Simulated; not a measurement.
# MnC3: a trial structure relaxed, part 2 of 3

Aim: relax MnC3 from this start, A15 type (Pm-3n, No. 223), and see where it ends.

DFT PBE, scalar-relativistic, plane waves, PAW. The steps go on from the part before.

### Step 4. The relaxation (candidate A)

Contents of input.yaml:

```yaml
crystal:
  lattice:
    - [3.8178619853, 0.0, 0.0]
    - [0.0, 3.8178619853, 0.0]
    - [0.0, 0.0, 3.8178619853]
  atoms:
    - { symbol: Mn, position: [0.0, 0.0, 0.0] }
    - { symbol: Mn, position: [0.5, 0.5, 0.5] }
    - { symbol: C, position: [0.0, 0.5, 0.25] }
    - { symbol: C, position: [0.0, 0.5, 0.75] }
    - { symbol: C, position: [0.25, 0.0, 0.5] }
    - { symbol: C, position: [0.75, 0.0, 0.5] }
    - { symbol: C, position: [0.5, 0.75, 0.0] }
    - { symbol: C, position: [0.5, 0.25, 0.0] }
basis:
  ecutwfc: 420
kpoints:
  mp_grid: { grid: [10, 10, 10] }
hamiltonian:
  xc: pbe
scf:
  occupations: { method: gaussian, width: 0.1 }
output:
  forces: true
  stress: true
  eigenvalues: true
relax:
  adjacent_minimum: "off"
  f_tol: 0.01
  max_steps: 80
  cell: { stress_tol: 0.05 }
```

Run with:

```sh
$ dft run input.yaml --threads 1 --pin off --max-ram 2560MiB --backend cpu --events-out ev --progress --plain --runs-dir out
```

Standard output:

```text
Warning: RAYON_NUM_THREADS=1 ignored (pool sized by the plan → 1); use --threads N
Engine: dft, aarch64-unknown-linux-gnu
Pseudopotentials: kind: paw
Pseudopotential: Mn, paw, valence charge 15, recommended cutoff 420 eV (normal), Mn.paw
Pseudopotential: C, paw, valence charge 4, recommended cutoff 420 eV (normal), C.paw
Functional definition: PBE
  parameter kappa = 0.804
  parameter beta = 0.06672455060314922
  exchange = pbe_x(kappa = kappa, mu = beta*pi^2/3)
  correlation = pbe_c(beta = beta)
Crystal: 8 atoms, lattice volume = 55.649 Å³
Basis set: ecut = 420 eV, 1045 PW (Γ), exchange–correlation on 54×54×54 points (8 copies of the dense FFT grid, shifted against one another)
Bands: 35, of which v1, the nominal top of the filled ones, is band 27 counted from 1 (26 counted from 0)
Symmetry: 48 space group operations
Space group: Pm-3n (ITA 223), of the structure as read, at distance tolerance 3.8e-5 Å
k-points: 56 of 1000
Non-local potential: Mn, projectors of the file, l = 0: 3, l = 1: 2, l = 2: 3, l = 3: 1
Non-local potential: C, projectors of the file, l = 0: 2, l = 1: 2, l = 2: 1
PAW form: soft (Blöchl's): semilocal exchange-correlation on the pseudo side does not see the compensation charge
PAW one-centre angular grid: Mn, 590 points (default); XC on 64 Gauss nodes
PAW one-centre angular grid: C, 110 points (default); XC on 64 Gauss nodes
Initial density: superposition of atomic densities (neutral atoms: chi_scale 0, normalization atom), corrected by the library's trained network
Initial wavefunctions: pseudopotential atomic-orbital guess
Functional: x = pbe(κ = 0.804, μ = 0.2195149727645171), c = pbe(β = 0.06672455060314922)
SCF iter   1: F=—  HF=-9285.702807 eV  |F-HF|=—  |Δ(HF+E_count)|=         —  Δρ=3.87e-2  dr2=8.51e-1  ethr=1.77e-3  ⟨swp⟩=4.9  Hψ=6671  notcnv=0
preconditioner: auto → Kerker (q_TF=auto, 2.715 Å⁻¹)  [metal: Δε(μ)=0.028 eV  Ē_g=8.275 eV  σ=0.100 eV  W_gap=0.15  n_scr=18 (ndim 8)  ℏωp=30.7 eV  f_vac=0.000  D(μ)=2.97/eV (n_scr^D=26)]
SCF iter   2: F=—  HF=-9285.641587 eV  |F-HF|=—  |Δ(HF+E_count)|=   6.12e-2  Δρ=1.18e-2  dr2=8.47e-2  ethr=1.58e-3  ⟨swp⟩=2.0  Hψ=2724  notcnv=0  defer=90
SCF iter   3: F=—  HF=-9285.634824 eV  |F-HF|=—  |Δ(HF+E_count)|=   6.76e-3  Δρ=2.65e-3  dr2=2.84e-3  ethr=1.57e-4  ⟨swp⟩=1.7  Hψ=2002  notcnv=0  defer=91
SCF iter   4: F=—  HF=-9285.634558 eV  |F-HF|=—  |Δ(HF+E_count)|=   2.67e-4  Δρ=6.39e-4  dr2=1.63e-4  ethr=5.25e-6  ⟨swp⟩=2.3  Hψ=2671  notcnv=0  defer=91
SCF iter   5: F=—  HF=-9285.634538 eV  |F-HF|=—  |Δ(HF+E_count)|=   2.00e-5  Δρ=1.04e-4  dr2=6.13e-6  ethr=3.02e-7  ⟨swp⟩=2.0  Hψ=2356  notcnv=0  defer=91
SCF iter   6: F=—  HF=-9285.634535 eV  |F-HF|=—  |Δ(HF+E_count)|=   2.87e-6  Δρ=1.47e-5  dr2=1.01e-7  ethr=1.85e-10  ⟨swp⟩=7.6  Hψ=8883  notcnv=0
SCF iter   7: F=-9285.634535 eV  HF=-9285.634535 eV  |F-HF|=1.78e-10  |Δ(HF+E_count)|=   9.95e-9  Δρ=2.41e-6  dr2=2.09e-9  ethr=1.85e-10  ⟨swp⟩=3.3  Hψ=4778  notcnv=0
SCF 1 converged in 7 iterations: F = -9285.634535 eV  dr2 = 2.09e-9
relax step   1: F+E_penalty+E_count = -9285.63453465 eV  Δ(F+E_penalty+E_count) = +0.000e0 eV  max|allowed force component| = 9.830e-17 eV/Å  Δτ_max = 0.0000 Å  P = -1.002 GPa  Ω = 55.649 Å³  (7 SCF iters, dr2 threshold 1.00e-7 eV, accepted)
Crystal: 8 atoms, lattice volume = 55.554 Å³
Initial density: handed on by an earlier stage of this run
Initial wavefunctions: those handed on with the density
iter 1 solved again at ethr=1.10e-7 eV; its pass at ethr=3.10e-3 eV (dr2=5.92e-5 eV) is discarded
SCF iter   1: F=—  HF=-9285.635284 eV  |F-HF|=—  |Δ(HF+E_count)|=         —  Δρ=3.39e-4  dr2=5.20e-5  ethr=1.10e-7  ⟨swp⟩=2.1  Hψ=9011  notcnv=0
preconditioner: auto → Kerker (q_TF=auto, 2.715 Å⁻¹)  [metal: Δε(μ)=0.013 eV  Ē_g=8.341 eV  σ=0.100 eV  W_gap=0.08  n_scr=18 (ndim 8)  ℏωp=30.7 eV  f_vac=0.000  D(μ)=2.71/eV (n_scr^D=26)]
SCF iter   2: F=—  HF=-9285.635281 eV  |F-HF|=—  |Δ(HF+E_count)|=   3.26e-6  Δρ=1.27e-4  dr2=6.41e-6  ethr=9.62e-8  ⟨swp⟩=1.1  Hψ=1968  notcnv=0
iter 3 did not close the SCF: its close was put off for the readings that it lacked (scf_convergence_deferred on its scf_iter line)
SCF iter   3: F=-9285.635280 eV  HF=-9285.635280 eV  |F-HF|=3.94e-8  |Δ(HF+E_count)|=   7.06e-7  Δρ=2.65e-5  dr2=2.67e-7  ethr=1.19e-8  ⟨swp⟩=2.0  Hψ=2206  notcnv=0
iter 4 did not close the SCF: its close was put off for the readings that it lacked (scf_convergence_deferred on its scf_iter line)
SCF iter   4: F=-9285.635280 eV  HF=-9285.635280 eV  |F-HF|=4.18e-8  |Δ(HF+E_count)|=   4.13e-9  Δρ=9.06e-6  dr2=5.31e-8  ethr=4.95e-10  ⟨swp⟩=2.2  Hψ=3455  notcnv=0
iter 5 did not close the SCF: its close was put off for the readings that it lacked (scf_convergence_deferred on its scf_iter line)
SCF iter   5: F=-9285.635280 eV  HF=-9285.635280 eV  |F-HF|=2.84e-9  |Δ(HF+E_count)|=   2.13e-9  Δρ=3.11e-6  dr2=4.26e-9  ethr=9.82e-11  ⟨swp⟩=2.0  Hψ=2375  notcnv=0
SCF iter   6: F=-9285.635280 eV  HF=-9285.635280 eV  |F-HF|=1.82e-12  |Δ(HF+E_count)|=  2.73e-10  Δρ=1.97e-7  dr2=1.98e-11  ethr=7.90e-12  ⟨swp⟩=1.4  Hψ=4483  notcnv=0
SCF 2 converged in 6 iterations: F = -9285.635280 eV  dr2 = 1.98e-11
relax step   2: F+E_penalty+E_count = -9285.63527990 eV  Δ(F+E_penalty+E_count) = -7.452e-4 eV  max|allowed force component| = 3.516e-16 eV/Å  Δτ_max = 0.0000 Å  P = -0.495 GPa  Ω = 55.554 Å³  energy of the carried Pulay correction = +2.974e-4 eV  (6 SCF iters, dr2 threshold 8.00e-7 eV, accepted)
Crystal: 8 atoms, lattice volume = 55.461 Å³
iter 1 solved again at ethr=1.04e-7 eV; its pass at ethr=3.10e-3 eV (dr2=5.61e-5 eV) is discarded
SCF iter   1: F=—  HF=-9285.635716 eV  |F-HF|=—  |Δ(HF+E_count)|=         —  Δρ=3.30e-4  dr2=4.92e-5  ethr=1.04e-7  ⟨swp⟩=2.1  Hψ=8973  notcnv=0
preconditioner: auto → Kerker (q_TF=auto, 2.716 Å⁻¹)  [metal: Δε(μ)=0.011 eV  Ē_g=8.354 eV  σ=0.100 eV  W_gap=0.06  n_scr=18 (ndim 8)  ℏωp=30.7 eV  f_vac=0.000  D(μ)=2.71/eV (n_scr^D=26)]
SCF iter   2: F=—  HF=-9285.635713 eV  |F-HF|=—  |Δ(HF+E_count)|=   3.05e-6  Δρ=1.23e-4  dr2=6.06e-6  ethr=9.10e-8  ⟨swp⟩=1.1  Hψ=1968  notcnv=0
iter 3 did not close the SCF: its close was put off for the readings that it lacked (scf_convergence_deferred on its scf_iter line)
SCF iter   3: F=-9285.635713 eV  HF=-9285.635713 eV  |F-HF|=3.61e-8  |Δ(HF+E_count)|=   6.68e-7  Δρ=2.56e-5  dr2=2.47e-7  ethr=1.12e-8  ⟨swp⟩=2.0  Hψ=2215  notcnv=0
iter 4 did not close the SCF: its close was put off for the readings that it lacked (scf_convergence_deferred on its scf_iter line)
SCF iter   4: F=-9285.635713 eV  HF=-9285.635713 eV  |F-HF|=3.90e-8  |Δ(HF+E_count)|=   4.26e-9  Δρ=8.76e-6  dr2=4.94e-8  ethr=4.58e-10  ⟨swp⟩=2.2  Hψ=3464  notcnv=0
iter 5 did not close the SCF: its close was put off for the readings that it lacked (scf_convergence_deferred on its scf_iter line)
SCF iter   5: F=-9285.635713 eV  HF=-9285.635713 eV  |F-HF|=2.58e-9  |Δ(HF+E_count)|=   2.11e-9  Δρ=2.98e-6  dr2=3.89e-9  ethr=9.16e-11  ⟨swp⟩=2.0  Hψ=2376  notcnv=0
SCF iter   6: F=-9285.635713 eV  HF=-9285.635713 eV  |F-HF|=9.09e-12  |Δ(HF+E_count)|=  2.47e-10  Δρ=1.95e-7  dr2=2.01e-11  ethr=7.21e-12  ⟨swp⟩=1.5  Hψ=4508  notcnv=0
SCF 3 converged in 6 iterations: F = -9285.635713 eV  dr2 = 2.01e-11
relax step   3: F+E_penalty+E_count = -9285.63571262 eV  Δ(F+E_penalty+E_count) = -4.327e-4 eV  max|allowed force component| = 4.545e-16 eV/Å  Δτ_max = 0.0000 Å  P = +0.003 GPa  Ω = 55.461 Å³  energy of the carried Pulay correction = +5.869e-4 eV  (6 SCF iters, dr2 threshold 6.12e-7 eV, accepted)
Initial wavefunctions: pseudopotential atomic-orbital guess (no wavefunctions were taken with the density)
iter 1 solved again at ethr=1.16e-7 eV; its pass at ethr=3.10e-3 eV (dr2=6.28e-5 eV) is discarded
SCF iter   1: F=—  HF=-9285.634953 eV  |F-HF|=—  |Δ(HF+E_count)|=         —  Δρ=2.33e-5  dr2=6.75e-8  ethr=1.16e-7  ⟨swp⟩=3.0  Hψ=11750  notcnv=0
SCF iter   2: F=—  HF=-9285.634957 eV  |F-HF|=—  |Δ(HF+E_count)|=   4.03e-6  Δρ=1.30e-5  dr2=1.88e-8  ethr=1.25e-10  ⟨swp⟩=2.0  Hψ=3421  notcnv=0
SCF iter   3: F=—  HF=-9285.634957 eV  |F-HF|=—  |Δ(HF+E_count)|=   2.08e-8  Δρ=3.88e-6  dr2=2.51e-9  ethr=3.48e-11  ⟨swp⟩=2.2  Hψ=3012  notcnv=0
iter 4 did not close the SCF: its close was put off for the readings that it lacked (scf_convergence_deferred on its scf_iter line)
SCF iter   4: F=-9285.634957 eV  HF=-9285.634957 eV  |F-HF|=1.09e-11  |Δ(HF+E_count)|=   1.36e-9  Δρ=4.76e-7  dr2=4.67e-11  ethr=4.64e-12  ⟨swp⟩=2.5  Hψ=3033  notcnv=0
iter 5 did not close the SCF: its close was put off for the readings that it lacked (scf_convergence_deferred on its scf_iter line)
SCF iter   5: F=-9285.634957 eV  HF=-9285.634957 eV  |F-HF|=1.46e-11  |Δ(HF+E_count)|=  3.46e-11  Δρ=1.77e-7  dr2=1.39e-11  ethr=1.00e-12  ⟨swp⟩=1.0  Hψ=1960  notcnv=0
iter 6 did not close the SCF: its close was put off for the readings that it lacked (scf_convergence_deferred on its scf_iter line)
SCF iter   6: F=-9285.634957 eV  HF=-9285.634957 eV  |F-HF|=3.64e-12  |Δ(HF+E_count)|=    0.00e0  Δρ=1.28e-8  dr2=3.74e-14  ethr=1.00e-12  ⟨swp⟩=1.0  Hψ=1960  notcnv=0
iter 7 did not close the SCF: its close was put off for the readings that it lacked (scf_convergence_deferred on its scf_iter line)
SCF iter   7: F=-9285.634957 eV  HF=-9285.634957 eV  |F-HF|=0.00e0  |Δ(HF+E_count)|=  1.82e-12  Δρ=5.30e-9  dr2=1.65e-14  ethr=1.00e-12  ⟨swp⟩=1.0  Hψ=1960  notcnv=0
SCF iter   8: F=-9285.634957 eV  HF=-9285.634957 eV  |F-HF|=3.64e-12  |Δ(HF+E_count)|=  1.82e-12  Δρ=5.49e-10  dr2=1.04e-16  ethr=1.00e-12  ⟨swp⟩=1.8  Hψ=4516  notcnv=0
SCF 4 converged in 8 iterations: F = -9285.634957 eV  dr2 = 1.04e-16
relax step   4: F+E_penalty+E_count = -9285.63495725 eV  Δ(F+E_penalty+E_count) = +7.554e-4 eV  max|allowed force component| = 4.441e-16 eV/Å  Δτ_max = 0.0000 Å  P = -0.008 GPa  Ω = 55.461 Å³  stress off target by 7.94e-3 GPa  SCF on the basis re-selected at this cell (its energy is not comparable with the rows above)  (8 SCF iters)
basis re-selected at this cell: Δ(F+E_penalty+E_count) = +7.554e-4 eV, ΔP = -0.011 GPa vs the last step (what re-selecting the basis moved, of the pressure what is left beyond the Pulay correction that the steps carried, after the strain that the cell walked since its last selection, with what the two solves' SCF thresholds leave and, on support functions, any second-order correction that the steps lacked; it is no measure of the basis error at this ecutwfc). This SCF's stress stands 7.94e-3 GPa from its target on what of the cell is left free (relax.cell.stress_tol is 5.00e-2 GPa) and its largest allowed force component is 4.44e-16 eV/Å (relax.f_tol is 1.00e-2 eV/Å): within both
SCF converged after 8 iterations
Free energy (F): -9285.634957 eV
Harris-Foulkes:  -9285.634957 eV  (|F-HF|=3.64e-12)
Internal energy: -9285.621420 eV  (E = F + TS)
E sigma→0 (E₀):  -9285.628188 eV
Entropy (-TS):   -0.013538 eV (-1.692 meV/atom)
Fermi energy:    16.930155 eV
--- Per-component energies (eV) ---
  E_band       = -235.974514
  E_kinetic    = 1125.364614
  E_local      = -4025.286897  (includes V_loc(G=0)·N_el)
  E_nonlocal   = 633.321323
  E_hartree    = 1647.661824
  E_xc         = -517.342188
  E_vxc        = -651.277648  (∫ρ·V_xc dr)
  E_paw        = -3179.007977  (= ΣΔE_a)
  E_vpaw       = -613.419562  (= ΣTr[D̂ρ^β])
  E_aug_tail   = 0.000006  (compensation charges beyond the density's cutoff)
  E_ewald      = -4970.332125
  E_smearing   = -0.013538  (= −TS)
  E_closure    = 0.000000  (closes the sum)
  Σ components = -9285.634957   (vs F -9285.634957, Δ=0.00e0)
--- Forces (eV/Å), atoms counted from 1 ---
  atom   1  Mn    -0.00000000     0.00000000    -0.00000000
  atom   2  Mn    -0.00000000    -0.00000000    -0.00000000
  atom   3  C      0.00000000     0.00000000    -0.00000000
  atom   4  C     -0.00000000    -0.00000000     0.00000000
  atom   5  C      0.00000000     0.00000000     0.00000000
  atom   6  C     -0.00000000    -0.00000000    -0.00000000
  atom   7  C      0.00000000    -0.00000000     0.00000000
  atom   8  C     -0.00000000     0.00000000    -0.00000000
  max |Σ_I F_I| component: 2.04e-16 eV/Å
--- Stress (GPa, compression-positive) ---
       -0.007942       0.000000       0.000000
        0.000000      -0.007942      -0.000000
        0.000000      -0.000000      -0.007942
  P = ⅓ Tr σ = -0.0079 GPa (-0.079 kbar)
--- Band table (eV; the first three rows and the last of 56) ---
  k-point 0: bands = ["-63.0308", "-63.0252", "-31.8333", "-31.8333", "-31.8333", "-31.8031", "-31.8031", "-31.8031", "-1.6615", "3.9519", "3.9519", "7.6872", "7.6872", "7.6872", "9.8129", "9.8129", "10.8280", "11.7560", "11.7560", "11.7560", "13.4896", "13.4896", "13.4896", "14.6845", "14.6845", "14.6845", "17.4826", "17.4826", "17.4826", "17.9105", "17.9105", "18.0337", "18.0337", "21.0086", "21.0086"]
  k-point 1: bands = ["-63.0306", "-63.0253", "-31.8331", "-31.8325", "-31.8325", "-31.8044", "-31.8038", "-31.8038", "-1.5721", "3.6925", "4.0280", "7.7306", "7.7306", "7.7626", "9.3932", "9.8741", "11.1174", "11.3634", "11.3634", "11.8169", "13.9329", "13.9329", "13.9769", "14.6017", "14.7524", "14.7524", "16.4330", "17.4131", "17.4131", "17.9238", "18.0167", "18.0379", "18.7863", "21.0065", "21.0156"]
  k-point 2: bands = ["-63.0302", "-63.0257", "-31.8325", "-31.8303", "-31.8303", "-31.8081", "-31.8059", "-31.8059", "-1.3062", "3.0287", "4.2558", "7.8623", "7.8623", "8.0006", "8.5471", "10.0380", "10.6639", "10.6639", "11.7648", "11.9960", "14.3640", "14.7021", "14.7021", "15.0256", "15.0256", "15.0278", "15.1448", "17.2131", "17.2131", "17.9477", "17.9755", "18.1604", "19.5684", "20.8992", "20.8992"]
  k-point 55: bands = ["-63.0275", "-63.0275", "-31.8236", "-31.8236", "-31.8236", "-31.8236", "-31.8236", "-31.8236", "3.7918", "3.7918", "3.7918", "3.7918", "3.7918", "3.7918", "8.7151", "8.7151", "13.6410", "13.6410", "13.6410", "13.6410", "15.1111", "15.1111", "15.1111", "15.1111", "15.1111", "15.1111", "17.7252", "17.7252", "17.7252", "17.7252", "17.7252", "17.7252", "20.6173", "20.6173", "20.6173"]
--- Relaxed structure (3 steps of the walk, 3 accepted, 1 SCFs on fresh bases) ---
  F+E_penalty+E_count = -9285.63495725 eV   max|allowed force component| = 4.441e-16 eV/Å   (the final SCF, on the basis selected at the relaxed cell)
  cell:  # Å, volume = 55.4605 Å³
    - [3.8135370774339226, 3.209883240645393e-35, 3.209883240645393e-35]
    - [3.209883240645393e-35, 3.8135370774339226, 4.012354050806741e-36]
    - [2.407412430484045e-35, 0.0, 3.8135370774339226]
  atoms:
    - { symbol: Mn, position: [3.3498797458341127e-36, -1.85228644769651e-35, -4.1709287031463965e-36] }
    - { symbol: Mn, position: [0.5, 0.5, 0.5] }
    - { symbol: C, position: [1.1231949736032027e-35, 0.5, 0.25] }
    - { symbol: C, position: [4.223475836414382e-35, 0.5, 0.7500000000000001] }
    - { symbol: C, position: [0.25, -2.00335945584197e-34, 0.5] }
    - { symbol: C, position: [0.7500000000000001, 1.3806759266163349e-34, 0.5] }
    - { symbol: C, position: [0.5, 0.7500000000000001, -1.543572039747091e-36] }
    - { symbol: C, position: [0.5, 0.25, -1.8063077060870212e-36] }
```

Wall time 32 s (1 thread of Arm Neoverse V1, shared host); peak memory 0.38 GiB.

Relaxation path:

```
step  E - E(step 1) (eV/cell)  largest force component (eV/Å)  pressure (GPa)  volume (Å³)
   1                   0.0000                          0.0000           -1.00        55.65
   2                  -0.0007                          0.0000           -0.49        55.55
   3                  -0.0012                          0.0000            0.00        55.46
   4                  -0.0004                          0.0000           -0.01        55.46
```

Step 1 is the start. Step 4 repeats the geometry before it on a plane-wave basis chosen anew for that cell, so its energy need not be comparable with the rows above.

|  | before | after | change |
| --- | --- | --- | --- |
| a (Å) | 3.818 | 3.814 | -0.1 % |
| b (Å) | 3.818 | 3.814 | -0.1 % |
| c (Å) | 3.818 | 3.814 | -0.1 % |
| volume (Å³/atom) | 6.96 | 6.93 | -0.3 % |
| shortest distance (Å) | 1.909 | 1.907 | -0.1 % |
| space group (0.01 Å) | Pm-3n | Pm-3n | same |

Forces and stress were held to the start's 48 operations: a distortion of lower symmetry was not tested.

### Step 5. Variant: ecutwfc 700 eV, mixing.algorithm msr1, mixing.beta 0.9, mixing.ndim 16, preconditioner kerker

input.yaml, as its differences from that of step 4:

```diff
@@ -2,5 +2,5 @@
   lattice:
-    - [3.8178619853, 0.0, 0.0]
-    - [0.0, 3.8178619853, 0.0]
-    - [0.0, 0.0, 3.8178619853]
+    - [3.8135370774, 0.0, 0.0]
+    - [0.0, 3.8135370774, 0.0]
+    - [0.0, 0.0, 3.8135370774]
   atoms:
@@ -15,3 +15,3 @@
 basis:
-  ecutwfc: 420
+  ecutwfc: "700 eV"
 kpoints:
@@ -22,10 +22,6 @@
   occupations: { method: gaussian, width: 0.1 }
+  mixing: { algorithm: msr1, beta: 0.9, ndim: 16, preconditioner: kerker }
 output:
   forces: true
+  eigenvalues: true
   stress: true
-  eigenvalues: true
-relax:
-  adjacent_minimum: "off"
-  f_tol: 0.01
-  max_steps: 80
-  cell: { stress_tol: 0.05 }
```

Run with:

```sh
$ dft run input.yaml --threads 1 --pin off --max-ram 2560MiB --backend cpu --events-out ev --progress --plain --runs-dir out
```

Standard output, shortened:

```text
Warning: RAYON_NUM_THREADS=1 ignored (pool sized by the plan → 1); use --threads N
[...]
[... 4 set-up lines as earlier in the session ...]
[...]
Crystal: 8 atoms, lattice volume = 55.461 Å³
[...]
  atom   5  C      0.00000000     0.00000000     0.00000000
  atom   6  C      0.00000000    -0.00000000     0.00000000
  atom   7  C     -0.00000000    -0.00000000     0.00000000
  atom   8  C      0.00000000    -0.00000000     0.00000000
[...]
--- Stress (GPa, compression-positive) ---
       -0.092582      -0.000000       0.000000
       -0.000000      -0.092582       0.000000
       -0.000000       0.000000      -0.092582
  P = ⅓ Tr σ = -0.0926 GPa (-0.926 kbar)
--- Band table (eV; the first three rows and the last of 56) ---
[...]
```

Wall time 19 s (1 thread of Arm Neoverse V1, shared host); peak memory 0.45 GiB.

| run | ending | energy change | pressure (GPa) | gap (eV) | force (eV/Å) | cycles | time |
| --- | --- | --- | --- | --- | --- | --- | --- |
| step 4 | converged | 0 | 0.0 | 0.00 | 0.00 | - | 32 s |
| variant | converged | -2.6 meV/atom | -0.1 | 0.00 | 0.00 | 8 | 19 s |

Changing the cutoff and mixing moves the energy by -2.6 meV/atom. More plane waves (700 against 420 eV) lower the energy, so the reference carries about that much basis error.

### Step 6. Stability test: the unmoved cell on a coarse mesh (candidate A)

input.yaml, as its differences from that of step 4:

```diff
@@ -2,5 +2,5 @@
   lattice:
-    - [3.8178619853, 0.0, 0.0]
-    - [0.0, 3.8178619853, 0.0]
-    - [0.0, 0.0, 3.8178619853]
+    - [3.8135370774, 0.0, 0.0]
+    - [0.0, 3.8135370774, 0.0]
+    - [0.0, 0.0, 3.8135370774]
   atoms:
@@ -17,3 +17,3 @@
 kpoints:
-  mp_grid: { grid: [10, 10, 10] }
+  mp_grid: { grid: [6, 6, 6] }
 hamiltonian:
@@ -26,6 +26 @@
   eigenvalues: true
-relax:
-  adjacent_minimum: "off"
-  f_tol: 0.01
-  max_steps: 80
-  cell: { stress_tol: 0.05 }
```

Run with:

```sh
$ dft run input.yaml --threads 1 --pin off --max-ram 2560MiB --backend cpu --events-out ev --progress --plain --runs-dir out
```

Standard output, shortened:

```text
Warning: RAYON_NUM_THREADS=1 ignored (pool sized by the plan → 1); use --threads N
[...]
[... 4 set-up lines as earlier in the session ...]
[...]
Crystal: 8 atoms, lattice volume = 55.461 Å³
[...]
  atom   5  C     -0.00000000     0.00000000    -0.00000000
  atom   6  C     -0.00000000    -0.00000000    -0.00000000
  atom   7  C     -0.00000000    -0.00000000     0.00000000
  atom   8  C      0.00000000    -0.00000000     0.00000000
[...]
--- Stress (GPa, compression-positive) ---
       -0.021032       0.000000       0.000000
       -0.000000      -0.021032       0.000000
        0.000000       0.000000      -0.021032
  P = ⅓ Tr σ = -0.0210 GPa (-0.210 kbar)
--- Band table (eV; the first three rows and the last of 20) ---
[...]
```

Wall time 3.4 s (1 thread of Arm Neoverse V1, shared host); peak memory 0.32 GiB.

(Continued in part 3 of 3.)
